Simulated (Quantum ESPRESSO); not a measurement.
**MoSe in Quantum ESPRESSO: convergence with SCF threshold**

Input of the first run (SCF threshold 0.001 Ry); the others differ in this setting and in those tied to it:

File pw.in:

```
&CONTROL
  calculation = 'scf'
  prefix = 'pwscf'
  outdir = './tmp'
  pseudo_dir = './pseudo'
  tprnfor = .true.
  tstress = .true.
  disk_io = 'nowf'
/
&SYSTEM
  ibrav = 0
  nat = 2
  ntyp = 2
  ecutwfc = 86
  nbnd = 22
  occupations = 'smearing'
  smearing = 'gaussian'
  degauss = 0.00999582
/
&ELECTRONS
  conv_thr = 0.001
  electron_maxstep = 120
  mixing_beta = 0.5
/
ATOMIC_SPECIES
Mo    95.9500 Mo.upf
Se    78.9710 Se.upf
CELL_PARAMETERS angstrom
   3.4706685900    0.0000000000    0.0000000000
  -1.7353343000    3.0056871700    0.0000000000
   0.0000000000    0.0000000000    4.3727953400
ATOMIC_POSITIONS crystal
Mo     0.6666666700    0.3333333300    0.0254445500
Se     0.3333333300    0.6666666700    0.1184304700
K_POINTS automatic
9 9 6 0 0 0
```

Potentials or basis: PseudoDojo 0.5 SR PBE standard.

Launch:

```console
$ OMP_NUM_THREADS=1 pw.x -in pw.in > pw.out
```

The cell was built by a generator and needn't be a form met in nature.

Hardware: 1 thread of Arm Neoverse V2, on a shared host.

Problem. The values tried are 0.001 Ry, 0.0001 Ry, 1e-05 Ry, 1e-06 Ry, 1e-07 Ry, 1e-08 Ry, 1e-10 Ry, 1e-12 Ry, loosest first. From which on does the largest force stay within 0.005 eV/Å of the tightest run that finished?

Solution. From 1e-07 Ry on.

```tsv
SCF threshold	energy less the tightest run, at zero smearing (meV/atom)	pressure (GPa)	largest force (eV/Å)	SCF cycles	CPU time (s)	peak memory (GiB)
0.001 Ry	1.99	71.18	6.108	4	34	0.14
0.0001 Ry	0.03	70.03	6.194	5	41	0.14
1e-05 Ry	0.01	69.93	6.183	6	45	0.14
1e-06 Ry	0.00	69.94	6.178	7	51	0.14
1e-07 Ry	0.00	69.90	6.183	8	56	0.14
1e-08 Ry	0.00	69.89	6.184	9	62	0.14
1e-10 Ry	0.00	69.90	6.183	10	67	0.14
1e-12 Ry	0.00	69.90	6.183	12	78	0.14
```

Against the tightest run, the energy stays within 1 meV/atom from 0.0001 Ry on; the pressure stays within 0.1 GPa from 1e-05 Ry on. The tightest run that finished is the yardstick and may itself not be fully converged.

Caveat, for the tightest run too: the pressure on the cell as given is tens of GPa; this functional lacks dispersion, which binds the layers, so the pressure and a relaxed spacing across them are unreliable; forces of over 1 eV/Å show positions far from the minimum, so gaps and moduli don't describe the material at rest.

Quantum ESPRESSO was version 7.5.
